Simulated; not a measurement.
# Na2Ca2Se3: one candidate of a structure search, part 3 of 3

The task: take a trial cell of Na2Ca2Se3 to zero force and stress.

DFT PBE, scalar-relativistic, plane waves, PAW. Earlier steps stand in the parts before.

**4. Final relaxation**

The end of the coarse run is made exact in the group found at a tolerance of 0.06 Å and reduced to its primitive cell.

The input, input.yaml:

```yaml
crystal:
  lattice:
    - [3.6689089911, 2.1182455937, 4.6309922472]
    - [-3.6689089911, 2.1182455937, 4.6309922472]
    - [0.0, -4.2364911873, 4.6309922472]
  atoms:
    - { symbol: Na, position: [0.7221222538, 0.7221222538, 0.7221222538] }
    - { symbol: Na, position: [0.2778777462, 0.2778777462, 0.2778777462] }
    - { symbol: Ca, position: [0.5, 0.5, 0.5] }
    - { symbol: Ca, position: [0.0, 0.0, 0.0] }
    - { symbol: Se, position: [0.0, 0.0, 0.5] }
    - { symbol: Se, position: [0.5, 0.0, 0.0] }
    - { symbol: Se, position: [0.0, 0.5, 0.0] }
basis:
  ecutwfc: 420
kpoints:
  mp_grid: { grid: [6, 6, 6] }
hamiltonian:
  xc: pbe
scf:
  occupations: { method: gaussian, width: 0.1 }
output:
  forces: true
  stress: true
  eigenvalues: true
  write_density: true
  write_potential: true
  elf: true
  volumetric_format: npy
relax:
  adjacent_minimum: "off"
  f_tol: 0.01
  max_steps: 80
  cell: { stress_tol: 0.05 }
```

Command:

```
$ dft run input.yaml --threads 1 --pin off --max-ram 2560MiB --backend cpu --events-out ev --progress --plain --runs-dir out
```

The log of the run:

```text
Warning: RAYON_NUM_THREADS=1 ignored (pool sized by the plan → 1); use --threads N
[... 10 set-up lines as earlier in the session ...]
Crystal: 7 atoms, lattice volume = 215.943 Å³
Basis set: ecut = 420 eV, 4221 PW (Γ), exchange–correlation on 90×90×90 points (8 copies of the dense FFT grid, shifted against one another)
Bands: 52, of which v1, the nominal top of the filled ones, is band 43 counted from 1 (42 counted from 0)
[... 1 set-up line as earlier in the session ...]
Space group: R-3m (ITA 166), of the structure as read, at distance tolerance 6.0e-5 Å
k-points: 32 of 216
[... 10 set-up lines as earlier in the session ...]
SCF iter   1: F=—  HF=-23018.952580 eV  |F-HF|=—  |Δ(HF+E_count)|=         —  Δρ=2.16e-3  dr2=2.42e-2  ethr=1.77e-3  ⟨swp⟩=11.0  Hψ=7955  notcnv=0
preconditioner: auto → LDOS  [metal: Δε(μ)=0.023 eV  Ē_g=6.316 eV  σ=0.100 eV  W_gap=0.13  n_scr=50 (ndim 8)  ℏωp=12.4 eV  f_vac=0.087  D(μ)=4.88/eV (n_scr^D=20)  β→1.0]
SCF iter   2: F=—  HF=-23018.955268 eV  |F-HF|=—  |Δ(HF+E_count)|=   2.69e-3  Δρ=1.06e-3  dr2=4.20e-3  ethr=2.81e-5  ⟨swp⟩=2.4  Hψ=2662  notcnv=0  defer=41
SCF iter   3: F=—  HF=-23018.954864 eV  |F-HF|=—  |Δ(HF+E_count)|=   4.04e-4  Δρ=3.58e-4  dr2=6.80e-4  ethr=4.88e-6  ⟨swp⟩=2.0  Hψ=2917  notcnv=0  defer=41
SCF iter   4: F=—  HF=-23018.954795 eV  |F-HF|=—  |Δ(HF+E_count)|=   6.89e-5  Δρ=1.61e-4  dr2=1.68e-4  ethr=7.91e-7  ⟨swp⟩=2.0  Hψ=2910  notcnv=0  defer=41
SCF iter   5: F=—  HF=-23018.954795 eV  |F-HF|=—  |Δ(HF+E_count)|=   1.43e-7  Δρ=8.28e-5  dr2=5.33e-5  ethr=1.95e-7  ⟨swp⟩=2.7  Hψ=2895  notcnv=0  defer=41
SCF iter   6: F=—  HF=-23018.954709 eV  |F-HF|=—  |Δ(HF+E_count)|=   8.61e-5  Δρ=2.27e-5  dr2=1.98e-6  ethr=6.19e-8  ⟨swp⟩=2.1  Hψ=1925  notcnv=0  defer=41
SCF iter   7: F=—  HF=-23018.954709 eV  |F-HF|=—  |Δ(HF+E_count)|=   2.28e-7  Δρ=7.08e-6  dr2=1.28e-7  ethr=2.30e-9  ⟨swp⟩=2.2  Hψ=2899  notcnv=0  defer=41
SCF iter   8: F=-23018.954709 eV  HF=-23018.954709 eV  |F-HF|=1.62e-9  |Δ(HF+E_count)|=   6.80e-9  Δρ=2.29e-6  dr2=1.18e-8  ethr=1.16e-10  ⟨swp⟩=13.2  Hψ=10653  notcnv=0
SCF 1 converged in 8 iterations: F = -23018.954709 eV  dr2 = 1.18e-8
relax step   1: F+E_penalty+E_count = -23018.95470851 eV  Δ(F+E_penalty+E_count) = +0.000e0 eV  max|allowed force component| = 3.501e-2 eV/Å  Δτ_max = 0.0000 Å  P = +0.002 GPa  Ω = 215.943 Å³  (8 SCF iters, dr2 threshold 1.00e-7 eV, accepted)
Crystal: 7 atoms, lattice volume = 216.463 Å³
Basis set: ecut = 420 eV, 4257 PW (Γ), exchange–correlation on 90×90×90 points (8 copies of the dense FFT grid, shifted against one another)
[... 2 set-up lines as earlier in the session ...]
iter 1 solved again at ethr=5.58e-6 eV; its pass at ethr=3.10e-3 eV (dr2=4.80e-3 eV) is discarded
SCF iter   1: F=—  HF=-23018.957032 eV  |F-HF|=—  |Δ(HF+E_count)|=         —  Δρ=8.49e-4  dr2=4.58e-3  ethr=5.58e-6  ⟨swp⟩=2.0  Hψ=7197  notcnv=0
preconditioner: auto → LDOS  [metal: Δε(μ)=0.002 eV  Ē_g=6.313 eV  σ=0.100 eV  W_gap=0.01  n_scr=50 (ndim 8)  ℏωp=12.4 eV  f_vac=0.098  D(μ)=4.61/eV (n_scr^D=20)  β→1.0]
SCF iter   2: F=—  HF=-23018.956172 eV  |F-HF|=—  |Δ(HF+E_count)|=   8.60e-4  Δρ=2.28e-4  dr2=2.38e-4  ethr=5.32e-6  ⟨swp⟩=2.0  Hψ=2336  notcnv=0
SCF iter   3: F=—  HF=-23018.956181 eV  |F-HF|=—  |Δ(HF+E_count)|=   9.01e-6  Δρ=8.30e-5  dr2=4.12e-5  ethr=2.77e-7  ⟨swp⟩=2.0  Hψ=2351  notcnv=0
SCF iter   4: F=—  HF=-23018.956093 eV  |F-HF|=—  |Δ(HF+E_count)|=   8.81e-5  Δρ=2.85e-5  dr2=2.21e-6  ethr=4.79e-8  ⟨swp⟩=2.0  Hψ=2982  notcnv=0
SCF iter   5: F=—  HF=-23018.956091 eV  |F-HF|=—  |Δ(HF+E_count)|=   1.76e-6  Δρ=8.31e-6  dr2=1.84e-7  ethr=2.57e-9  ⟨swp⟩=2.0  Hψ=2982  notcnv=0
SCF iter   6: F=-23018.956091 eV  HF=-23018.956091 eV  |F-HF|=2.54e-9  |Δ(HF+E_count)|=   1.15e-7  Δρ=1.99e-6  dr2=1.58e-8  ethr=8.91e-11  ⟨swp⟩=9.3  Hψ=11131  notcnv=0
SCF 2 converged in 6 iterations: F = -23018.956091 eV  dr2 = 1.58e-8
relax step   2: F+E_penalty+E_count = -23018.95609127 eV  Δ(F+E_penalty+E_count) = -1.383e-3 eV  max|allowed force component| = 2.465e-2 eV/Å  Δτ_max = 0.0084 Å  P = -0.001 GPa  Ω = 216.463 Å³  energy of the carried Pulay correction = -2.061e-5 eV  (6 SCF iters, dr2 threshold 7.66e-8 eV, accepted)
Crystal: 7 atoms, lattice volume = 217.492 Å³
Basis set: ecut = 420 eV, 4269 PW (Γ), exchange–correlation on 90×90×90 points (8 copies of the dense FFT grid, shifted against one another)
iter 1 solved again at ethr=1.93e-5 eV; its pass at ethr=3.10e-3 eV (dr2=1.66e-2 eV) is discarded
SCF iter   1: F=—  HF=-23018.960715 eV  |F-HF|=—  |Δ(HF+E_count)|=         —  Δρ=1.67e-3  dr2=1.64e-2  ethr=1.93e-5  ⟨swp⟩=1.7  Hψ=6947  notcnv=0
preconditioner: auto → LDOS  [metal: Δε(μ)=0.036 eV  Ē_g=6.299 eV  σ=0.100 eV  W_gap=0.20  n_scr=50 (ndim 8)  ℏωp=12.3 eV  f_vac=0.103  D(μ)=4.19/eV (n_scr^D=20)  β→1.0]
SCF iter   2: F=—  HF=-23018.957459 eV  |F-HF|=—  |Δ(HF+E_count)|=   3.26e-3  Δρ=5.22e-4  dr2=1.61e-3  ethr=1.91e-5  ⟨swp⟩=2.0  Hψ=2339  notcnv=0
SCF iter   3: F=—  HF=-23018.957339 eV  |F-HF|=—  |Δ(HF+E_count)|=   1.21e-4  Δρ=1.57e-4  dr2=1.48e-4  ethr=1.87e-6  ⟨swp⟩=2.7  Hψ=2674  notcnv=0
SCF iter   4: F=—  HF=-23018.957321 eV  |F-HF|=—  |Δ(HF+E_count)|=   1.78e-5  Δρ=4.74e-5  dr2=7.28e-6  ethr=1.72e-7  ⟨swp⟩=2.0  Hψ=2980  notcnv=0
SCF iter   5: F=—  HF=-23018.957224 eV  |F-HF|=—  |Δ(HF+E_count)|=   9.65e-5  Δρ=1.11e-5  dr2=3.03e-7  ethr=8.46e-9  ⟨swp⟩=2.0  Hψ=2982  notcnv=0
SCF iter   6: F=—  HF=-23018.957225 eV  |F-HF|=—  |Δ(HF+E_count)|=   2.78e-7  Δρ=3.43e-6  dr2=5.04e-8  ethr=4.41e-11  ⟨swp⟩=10.2  Hψ=12451  notcnv=0
SCF iter   7: F=-23018.957225 eV  HF=-23018.957225 eV  |F-HF|=5.35e-10  |Δ(HF+E_count)|=   3.74e-8  Δρ=1.23e-6  dr2=3.23e-9  ethr=4.41e-11  ⟨swp⟩=7.2  Hψ=9157  notcnv=0
SCF 3 converged in 7 iterations: F = -23018.957225 eV  dr2 = 3.23e-9
relax step   3: F+E_penalty+E_count = -23018.95722472 eV  Δ(F+E_penalty+E_count) = -1.133e-3 eV  max|allowed force component| = 1.538e-3 eV/Å  Δτ_max = 0.0184 Å  P = +0.005 GPa  Ω = 217.492 Å³  energy of the carried Pulay correction = -6.129e-5 eV  (7 SCF iters, dr2 threshold 3.80e-8 eV, accepted)
[... 1 set-up line as earlier in the session ...]
iter 1 solved again at ethr=1.09e-5 eV; its pass at ethr=3.10e-3 eV (dr2=9.34e-3 eV) is discarded
SCF iter   1: F=—  HF=-23018.953699 eV  |F-HF|=—  |Δ(HF+E_count)|=         —  Δρ=2.42e-4  dr2=7.24e-6  ethr=1.09e-5  ⟨swp⟩=1.9  Hψ=9919  notcnv=0
eigensolver tolerance schedule: the retry pair's looser diagonalisation over-reported the residual by 1288.94 of it (diagonalisation noise at an unbounded share of the residual, at the tolerance the schedule requests for it); recorded, not acted on — ethr = c·dr2/N_el stays at c = 1.0e-1
preconditioner: auto → LDOS  [metal: Δε(μ)=0.034 eV  Ē_g=6.246 eV  σ=0.100 eV  W_gap=0.18  n_scr=50 (ndim 8)  ℏωp=12.3 eV  f_vac=0.103  D(μ)=4.58/eV (n_scr^D=20)  β→1.0]
SCF iter   2: F=—  HF=-23018.957285 eV  |F-HF|=—  |Δ(HF+E_count)|=   3.59e-3  Δρ=3.01e-5  dr2=3.46e-6  ethr=8.42e-9  ⟨swp⟩=2.6  Hψ=3118  notcnv=0
SCF iter   3: F=—  HF=-23018.957259 eV  |F-HF|=—  |Δ(HF+E_count)|=   2.56e-5  Δρ=2.47e-5  dr2=1.28e-6  ethr=4.02e-9  ⟨swp⟩=2.0  Hψ=2977  notcnv=0
SCF iter   4: F=—  HF=-23018.957279 eV  |F-HF|=—  |Δ(HF+E_count)|=   2.05e-5  Δρ=9.61e-6  dr2=1.69e-7  ethr=1.48e-9  ⟨swp⟩=2.0  Hψ=1809  notcnv=0
SCF iter   5: F=—  HF=-23018.957283 eV  |F-HF|=—  |Δ(HF+E_count)|=   3.16e-6  Δρ=1.07e-6  dr2=6.75e-9  ethr=1.97e-10  ⟨swp⟩=2.0  Hψ=2980  notcnv=0
SCF iter   6: F=—  HF=-23018.957283 eV  |F-HF|=—  |Δ(HF+E_count)|=   1.27e-9  Δρ=2.71e-7  dr2=2.34e-10  ethr=7.84e-12  ⟨swp⟩=2.1  Hψ=2983  notcnv=0
SCF iter   7: F=-23018.957283 eV  HF=-23018.957283 eV  |F-HF|=1.09e-11  |Δ(HF+E_count)|=  6.91e-11  Δρ=1.12e-7  dr2=2.51e-11  ethr=1.00e-12  ⟨swp⟩=7.2  Hψ=7788  notcnv=0
SCF 4 converged in 7 iterations: F = -23018.957283 eV  dr2 = 2.51e-11
relax step   4: F+E_penalty+E_count = -23018.95728262 eV  Δ(F+E_penalty+E_count) = -5.791e-5 eV  max|allowed force component| = 1.523e-3 eV/Å  Δτ_max = 0.0000 Å  P = +0.005 GPa  Ω = 217.492 Å³  stress off target by 1.38e-2 GPa  SCF on the basis re-selected at this cell (its energy is not comparable with the rows above)  (7 SCF iters)
basis re-selected at this cell: Δ(F+E_penalty+E_count) = -5.791e-5 eV, ΔP = -0.000 GPa vs the last step (what re-selecting the basis moved, of the pressure what is left beyond the Pulay correction that the steps carried, after the strain that the cell walked since its last selection, with what the two solves' SCF thresholds leave and, on support functions, any second-order correction that the steps lacked; it is no measure of the basis error at this ecutwfc). This SCF's stress stands 1.38e-2 GPa from its target on what of the cell is left free (relax.cell.stress_tol is 5.00e-2 GPa) and its largest allowed force component is 1.52e-3 eV/Å (relax.f_tol is 1.00e-2 eV/Å): within both
SCF converged after 7 iterations
Free energy (F): -23018.957283 eV
Harris-Foulkes:  -23018.957283 eV  (|F-HF|=1.09e-11)
Internal energy: -23018.934343 eV  (E = F + TS)
E sigma→0 (E₀):  -23018.945813 eV
Entropy (-TS):   -0.022940 eV (-3.277 meV/atom)
Fermi energy:    5.018579 eV
--- Per-component energies (eV) ---
  E_band       = -2010.777448
  E_kinetic    = 1150.149563
  E_local      = -13198.098835  (includes V_loc(G=0)·N_el)
  E_nonlocal   = -1430.941042
  E_hartree    = 5877.113668
  E_xc         = -665.012815
  E_vxc        = -736.905806  (∫ρ·V_xc dr)
  E_paw        = -7975.390468  (= ΣΔE_a)
  E_vpaw       = 450.793171  (= ΣTr[D̂ρ^β])
  E_aug_tail   = -0.001832  (compensation charges beyond the density's cutoff)
  E_ewald      = -6776.752583
  E_smearing   = -0.022940  (= −TS)
  E_closure    = 0.000000  (closes the sum)
  Σ components = -23018.957283   (vs F -23018.957283, Δ=0.00e0)
--- Forces (eV/Å), atoms counted from 1 ---
  atom   1  Na     0.00000000    -0.00000000    -0.00152291
  atom   2  Na    -0.00000000     0.00000000     0.00152291
  atom   3  Ca    -0.00000000     0.00000000     0.00000000
  atom   4  Ca     0.00000000     0.00000000    -0.00000000
  atom   5  Se     0.00000000     0.00000000     0.00000000
  atom   6  Se     0.00000000     0.00000000     0.00000000
  atom   7  Se     0.00000000     0.00000000     0.00000000
  max |Σ_I F_I| component: 4.34e-19 eV/Å
--- Stress (GPa, compression-positive) ---
        0.000875       0.000000      -0.000000
        0.000000       0.000875       0.000000
       -0.000000       0.000000       0.013839
  P = ⅓ Tr σ = 0.0052 GPa (0.052 kbar)
--- Band table (eV; the first three rows and the last of 32) ---
  k-point 0: bands = ["-47.0069", "-47.0067", "-41.4864", "-41.4863", "-41.4863", "-41.4849", "-41.4849", "-41.4848", "-41.4381", "-41.4381", "-41.4373", "-41.4353", "-41.4353", "-41.4353", "-41.4191", "-41.4184", "-41.4184", "-38.5027", "-36.1929", "-19.6752", "-19.3388", "-19.3388", "-19.0069", "-18.9899", "-18.9120", "-18.9120", "-18.9090", "-18.9090", "-17.2198", "-17.2198", "-17.0904", "-7.0678", "-6.3849", "-6.3849", "1.7440", "2.4425", "2.4425", "3.1147", "3.2970", "3.2970", "3.9989", "4.7840", "5.1259", "5.1259", "5.8084", "5.8084", "6.4641", "6.7952", "6.7952", "7.6760", "7.9068", "8.1905"]
  k-point 1: bands = ["-47.0068", "-47.0067", "-41.4864", "-41.4863", "-41.4863", "-41.4849", "-41.4849", "-41.4848", "-41.4381", "-41.4380", "-41.4373", "-41.4353", "-41.4353", "-41.4353", "-41.4190", "-41.4184", "-41.4184", "-38.5027", "-36.1929", "-19.6752", "-19.3388", "-19.3388", "-19.0066", "-18.9902", "-18.9118", "-18.9118", "-18.9092", "-18.9092", "-17.2200", "-17.2198", "-17.0906", "-7.0275", "-6.4222", "-6.3846", "1.8556", "2.3385", "2.5376", "3.0140", "3.2194", "3.2405", "4.1498", "4.4950", "4.8680", "5.0737", "5.8892", "5.9512", "6.5632", "6.8512", "7.0540", "7.2612", "8.0671", "8.2439"]
  k-point 2: bands = ["-47.0068", "-47.0067", "-41.4864", "-41.4864", "-41.4863", "-41.4849", "-41.4849", "-41.4848", "-41.4381", "-41.4379", "-41.4375", "-41.4353", "-41.4353", "-41.4353", "-41.4189", "-41.4185", "-41.4184", "-38.5027", "-36.1929", "-19.6752", "-19.3390", "-19.3387", "-19.0062", "-18.9907", "-18.9113", "-18.9112", "-18.9098", "-18.9097", "-17.2204", "-17.2197", "-17.0911", "-6.9251", "-6.5187", "-6.3841", "2.0776", "2.2592", "2.8121", "2.8490", "3.1111", "3.1447", "3.7656", "3.9000", "5.0185", "5.0575", "5.9972", "6.2285", "6.6122", "6.8350", "7.1809", "7.4763", "8.1488", "8.3667"]
  k-point 31: bands = ["-47.0068", "-47.0067", "-41.4864", "-41.4863", "-41.4863", "-41.4849", "-41.4849", "-41.4848", "-41.4381", "-41.4381", "-41.4373", "-41.4353", "-41.4353", "-41.4353", "-41.4191", "-41.4184", "-41.4184", "-38.5027", "-36.1930", "-19.6752", "-19.3391", "-19.3391", "-19.0071", "-18.9901", "-18.9108", "-18.9108", "-18.9100", "-18.9100", "-17.2209", "-17.2209", "-17.0934", "-6.9400", "-6.3750", "-6.3750", "1.3935", "1.6586", "2.2400", "2.2400", "3.3046", "3.3046", "4.9030", "4.9310", "4.9738", "4.9738", "6.3127", "6.3127", "6.4920", "6.8688", "6.8688", "7.3342", "8.8539", "8.8539"]
--- Relaxed structure (3 steps of the walk, 3 accepted, 1 SCFs on fresh bases) ---
  F+E_penalty+E_count = -23018.95728262 eV   max|allowed force component| = 1.523e-3 eV/Å   (the final SCF, on the basis selected at the relaxed cell)
  cell:  # Å, volume = 217.4925 Å³
    - [3.696540650573558, 2.134198739695574, 4.59475768238831]
    - [-3.696540650573558, 2.134198739695574, 4.59475768238831]
    - [9.864994729724592e-34, -4.268397479341539, 4.594757682411352]
  atoms:
    - { symbol: Na, position: [0.7240537506497282, 0.7240537506497282, 0.7240537506497283] }
    - { symbol: Na, position: [0.2759462493502717, 0.2759462493502717, 0.27594624935027173] }
    - { symbol: Ca, position: [0.5, 0.5, 0.5000000000000001] }
    - { symbol: Ca, position: [-3.567523994800028e-20, -3.567523994800023e-20, -3.567523994842135e-20] }
    - { symbol: Se, position: [0.0, 0.0, 0.5] }
    - { symbol: Se, position: [0.5, 2.7755575615628914e-17, 2.7755575615628914e-17] }
    - { symbol: Se, position: [2.7755575615628914e-17, 0.5, 2.7755575615628914e-17] }
```

It took 2.9 min on 1 thread of AMD EPYC (Zen 3), shared host; peak memory 0.64 GiB.

Step by step:

```
step  energy from step 1 (eV/cell)  largest force component (eV/Å)  pressure (GPa)  volume (Å³)
   1                        0.0000                          0.0350            0.00       215.94
   2                       -0.0014                          0.0246            0.00       216.46
   3                       -0.0025                          0.0015            0.01       217.49
   4                       -0.0026                          0.0015            0.01       217.49
```

Step 1 is the start. Step 4 repeats the geometry before it on a plane-wave basis chosen anew for that cell, so its energy need not be comparable with the rows above.

Lengths and angles in the start's conventional setting:

|  | before | after | change |
| --- | --- | --- | --- |
| a (Å) | 7.338 | 7.393 | +0.8 % |
| b (Å) | 7.338 | 7.393 | +0.8 % |
| c (Å) | 13.893 | 13.784 | -0.8 % |
| volume (Å³/atom) | 30.85 | 31.07 | +0.7 % |
| shortest distance (Å) | 2.622 | 2.612 | -0.4 % |
| space group (0.01 Å) | R-3m | R-3m | same |

The run keeps the 12 symmetry operations of the start, so it could not have lowered the symmetry.

Axes a, b and c in the maps are those of this run's conventional cell (a, b, c = 7.393, 7.393, 13.784 Å).

Density in a lattice plane of the grid's cell (edges 7.39 and 13.78 Å, at 0.000 of the third edge), which holds Na and Ca and Se.

Values in e/Å³, 12 rows by 6 columns:
```
 0.17  0.10  0.08  0.03  0.08  0.10
 0.06  0.28  0.27  0.05  0.27  0.28
10.73  0.10  0.08  0.03  0.08  0.10
 0.51  0.02  0.02  0.03  0.02  0.02
 0.18  0.03  0.08  0.37  0.08  0.03
 6.91  0.11  0.29 45.31  0.29  0.11
 0.18  0.03  0.08  0.37  0.08  0.03
 0.51  0.02  0.02  0.03  0.02  0.02
10.73  0.10  0.08  0.03  0.08  0.10
 0.06  0.28  0.27  0.05  0.27  0.28
 0.17  0.10  0.08  0.03  0.08  0.10
 6.90  0.10  0.02  0.01  0.02  0.10
```
Columns run along the first of these edges and rows up along the second, over one cell in 6 and 12 even steps from the bottom left corner. Atoms in the plane (fractional): Na at (1.00, 0.72), Na at (1.00, 0.28), Ca at (0.00, 0.50), Ca at (0.00, 0.00), Se at (0.50, 0.50).

ELF in the same plane.

Ten even steps from ' ' (0.02) to '@' (0.85):
```
@@**  ----..  ..----  **
    **%%##--  --##%%**  
  ::%%%%%%++..++%%%%%%::
    ##%%%%++..++%%%%##  
++==..##**::  ::**##..==
++**  ::..      ..::  **
          ..::..        
      ..==##%%##==..    
@@##  --%%@@%%@@%%--  ##
%%@@  ==%%##  ##%%==  @@
@@##  --%%@@%%@@%%--  ##
      ..==##%%##==..    
          ..::..        
++**  ::..      ..::  **
++==..##**::  ::**##..==
    ##%%%%++..++%%%%##  
  ::%%%%%%++..++%%%%%%::
    **%%##--  --##%%**  
@@**  ----..  ..----  **
%%@@                  @@
```
Columns run along the first of these edges and rows up along the second, over one cell in 12 and 20 even steps from the bottom left corner. Atoms in the plane (fractional): Na at (1.00, 0.72), Na at (1.00, 0.28), Ca at (0.00, 0.50), Ca at (0.00, 0.00), Se at (0.50, 0.50).

Both are smooth fields of the valence electrons: close to the nuclei they are not physical.

Maxima of ELF outside the ion cores: 0.84 in the shell around Se, 0.9 Å from Se.

**5. Variant: mp_grid.shift [0.5, 0.5, 0.5], occupations.method cold, occupations.width 0.01, dr2_threshold 1.0e-09**

The input, input.yaml:

```yaml
crystal:
  lattice:
    - [3.6965406506, 2.1341987397, 4.5947576824]
    - [-3.6965406506, 2.1341987397, 4.5947576824]
    - [0.0, -4.2683974793, 4.5947576824]
  atoms:
    - { symbol: Na, position: [0.7240537506, 0.7240537506, 0.7240537506] }
    - { symbol: Na, position: [0.2759462494, 0.2759462494, 0.2759462494] }
    - { symbol: Ca, position: [0.5, 0.5, 0.5] }
    - { symbol: Ca, position: [0.0, 0.0, 0.0] }
    - { symbol: Se, position: [0.0, 0.0, 0.5] }
    - { symbol: Se, position: [0.5, 0.0, 0.0] }
    - { symbol: Se, position: [0.0, 0.5, 0.0] }
basis:
  ecutwfc: 420
kpoints:
  mp_grid: { grid: [6, 6, 6], shift: [0.5, 0.5, 0.5] }
hamiltonian:
  xc: pbe
scf:
  occupations: { method: cold, width: 0.01 }
  convergence: { dr2_threshold: 1.0e-09 }
output:
  forces: true
  eigenvalues: true
  stress: true
```

Command:

```
$ dft run input.yaml --threads 1 --pin off --max-ram 2560MiB --backend cpu --events-out ev --progress --plain --runs-dir out
```

The log of the run, shortened:

```text
Warning: output.stress: scf.convergence.dr2_threshold = 1e-9 eV is looser than the 7e-10 eV advised for a printed stress (1e-10 eV for each atom of the cell: 7). What an SCF threshold leaves in a stress goes as its square root, and in the free energy as the threshold itself, and one [...]
Warning: RAYON_NUM_THREADS=1 ignored (pool sized by the plan → 1); use --threads N
[...]
[... 3 set-up lines as earlier in the session ...]
[...]
  atom   1  Na     0.00000000    -0.00000000    -0.01166212
  atom   2  Na     0.00000000     0.00000000     0.01166212
  atom   3  Ca     0.00000000     0.00000000     0.00000000
  atom   4  Ca     0.00000000     0.00000000    -0.00000000
  atom   5  Se     0.00000000    -0.00000000     0.00000000
  atom   6  Se     0.00000000     0.00000000     0.00000000
  atom   7  Se     0.00000000    -0.00000000     0.00000000
[...]
--- Stress (GPa, compression-positive) ---
       -0.072551      -0.000000       0.000000
       -0.000000      -0.072551       0.000000
        0.000000       0.000000       0.078861
  P = ⅓ Tr σ = -0.0221 GPa (-0.221 kbar)
--- Band table (eV; the first three rows and the last of 28) ---
[...]
```

Wall time 40 s (1 thread of AMD EPYC (Zen 3), shared host); peak memory 0.59 GiB.

| run | ending | energy change | pressure (GPa) | gap (eV) | force (eV/Å) | cycles | time |
| --- | --- | --- | --- | --- | --- | --- | --- |
| step 4 | converged | 0 | 0.0 | 0.00 | 0.00 | - | 2.9 min |
| variant | converged | +0.5 meV/atom (σ→0) | 0.0 | 0.00 | 0.01 | 10 | 40 s |

Changing the k-point mesh, smearing and convergence setting hardly moves the energy: +0.5 meV/atom.

**6. Summary of results**

The summary covers parts 1 to 3. Changes of volume or cell count from the first structure of part 1.

```
                              quantity                                                                        value
symmetry at the end (tolerance 0.05 Å)                                                   space group R-3m (No. 166)
                     conventional cell  a = 7.393 Å, b = 7.393 Å, c = 13.784 Å, α = 90.00°, β = 90.00°, γ = 120.00°
                                volume                                                                31.07 Å³/atom
              energy over the elements                                                                -0.74 eV/atom
                       gap on the mesh                                                                 none (metal)
```

In words: The space group R-3m (No. 166) is kept, and the volume per atom grows by 19.5 % from the first guess. It lies below the elements, which doesn't yet make it stable: competing phases were not computed in this session. No finished test with a distortion of lower symmetry is shown, so the end may be a saddle point. Spin polarisation is off in the runs that give these values; a magnetic solution could lie lower.
